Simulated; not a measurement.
# C3H8Si: vertical energies of changing the electron count from a Python script

Wanted for C3H8Si: vertical energies of changing the electron count. SMILES: C=C(C)[SiH3].

Program: an electronic-structure code through its Python package. Level of theory: CAM-B3LYP/6-31G*. These are calculated values, not measurements.

## 1. The system

Bond lengths: C1–C2 1.322 Å, C2–C3 1.517 Å, C2–Si4 1.895 Å, C1–H5 1.088 Å, C1–H6 1.137 Å, C3–H7 1.041 Å, C3–H8 1.085 Å, C3–H9 1.128 Å, Si4–H10 1.477 Å, Si4–H11 1.409 Å, Si4–H12 1.510 Å. Angles (14 of 18 angles, heavy atoms first): C1–C2–C3 123.2°, C1–C2–Si4 119.5°, C3–C2–Si4 117.3°, C2–C1–H5 124.8°, C2–C1–H6 120.8°, C2–C3–H7 111.1°, C2–C3–H8 108.8°, C2–C3–H9 109.2°, C2–Si4–H10 108.0°, C2–Si4–H11 110.9°, C2–Si4–H12 105.5°, H5–C1–H6 113.6°, H7–C3–H8 112.4°, H7–C3–H9 111.0°.

No structure file is read: the coordinates are typed or built in the script.

## 2. The code

ip_c3h8si.py

```python
# -*- coding: utf-8 -*-
'''Vertical ionisation energy of C3H8Si.'''

import dft as az

BASIS_SET = '6-31G*'
XC = 'cam_b3lyp'


def energy_of(molecule, charge=0, unpaired=0):
    calc = molecule.calculation().basis(gaussian=BASIS_SET).functional(XC)
    if charge:
        calc = calc.charge(charge)
    if unpaired:
        calc = calc.spin('collinear', total=unpaired)
    report = calc.run(threads=1).report
    if report['published_state_doubts']:
        print('  doubts:', report['published_state_doubts'])
    return report['free_energy_ev']

GEOMETRY = '''
C     0.40000    1.52000    0.29900
C    -0.01380    0.27780    0.11570
C    -1.13650   -0.35030    0.91990
Si    0.87470   -0.82540   -1.14290
H     1.14240    2.02490   -0.31540
H    -0.13620    2.21160    1.02460
H    -1.89410   -0.69950    0.29700
H    -1.49650    0.37470    1.64260
H    -0.71790   -1.18420    1.55340
H     1.41000   -1.99820   -0.42270
H     1.84650   -0.09350   -1.85340
H    -0.20160   -1.31310   -2.08380
'''


def main():
    mol = az.Crystal.molecule()
    for line in GEOMETRY.strip().splitlines():
        symbol, *xyz = line.split()
        mol = mol.atom(symbol, [float(v) for v in xyz])

    # delta-SCF style differences, no relaxation
    parent = energy_of(mol, 0, 0)
    cation = energy_of(mol, 1, 1)
    print(f'E(N)   = {parent:.5f} eV')
    print(f'E(N-1) = {cation:.5f} eV  (1 unpaired)')
    print(f'vertical ionisation energy {cation - parent:.3f} eV')


if __name__ == '__main__':
    main()
```

## 3. What the engine is handed

The engine receives this input (first run):

```yaml
crystal:
  periodic: [false, false, false]
  atoms:
    - { symbol: C, position_ang: [0.4, 1.52, 0.299] }
    - { symbol: C, position_ang: [-0.0138, 0.2778, 0.1157] }
    - { symbol: C, position_ang: [-1.1365, -0.3503, 0.9199] }
    - { symbol: Si, position_ang: [0.8747, -0.8254, -1.1429] }
    - { symbol: H, position_ang: [1.1424, 2.0249, -0.3154] }
    - { symbol: H, position_ang: [-0.1362, 2.2116, 1.0246] }
    - { symbol: H, position_ang: [-1.8941, -0.6995, 0.297] }
    - { symbol: H, position_ang: [-1.4965, 0.3747, 1.6426] }
    - { symbol: H, position_ang: [-0.7179, -1.1842, 1.5534] }
    - { symbol: H, position_ang: [1.41, -1.9982, -0.4227] }
    - { symbol: H, position_ang: [1.8465, -0.0935, -1.8534] }
    - { symbol: H, position_ang: [-0.2016, -1.3131, -2.0838] }
basis:
  gaussian:
    orbitals: "6-31G*"
hamiltonian:
  xc: cam_b3lyp
```

## 4. Launch

The run is started by

```console
> python ip_c3h8si.py
```

Log:

```text
E(N)   = -11115.66463 eV
E(N-1) = -11106.12202 eV  (1 unpaired)
vertical ionisation energy 9.543 eV
```

Run time: 12 s. Hardware: 1 thread of Arm Neoverse V1, shared host; peak memory 0.29 GiB.

## 5. Inputs of later runs

The engine's inputs for the other runs:

Run 2, against run 1:

```diff
@@ -20,0 +21,4 @@
+magnetization:
+  spin_polarized: true
+  initial_magnetization: 1.0
+total_charge: 1.0
```

## 6. The runs side by side

One row for each of the 2 runs:

```csv
run,system,unpaired or total moment,energy (eV),<S²>,SCF cycles,CPU time (s)
1,C3H8Si,not set,-11115.6646,0.00,16,3.1
2,"C3H8Si, charge +1",1,-11106.1220,0.75,38,8.8
```

Totals carry meaning only in balanced differences at one level of theory.

## 7. Summary of results

| quantity | value |
| --- | --- |
| vertical ionisation energy | 9.543 eV |
| runs compared | 2 |

What this shows: The ionisation energy is a difference of two total energies at the neutral geometry. At this unrelaxed geometry removing an electron costs 9.54 eV. The geometry is a force-field or estimated start, not a minimum of this method, and the basis set is short of its limit. All parts are taken at fixed geometry, without zero-point energy. At an unrelaxed start these energies can be a whole eV from those at the minimum, and a small affinity can change sign.
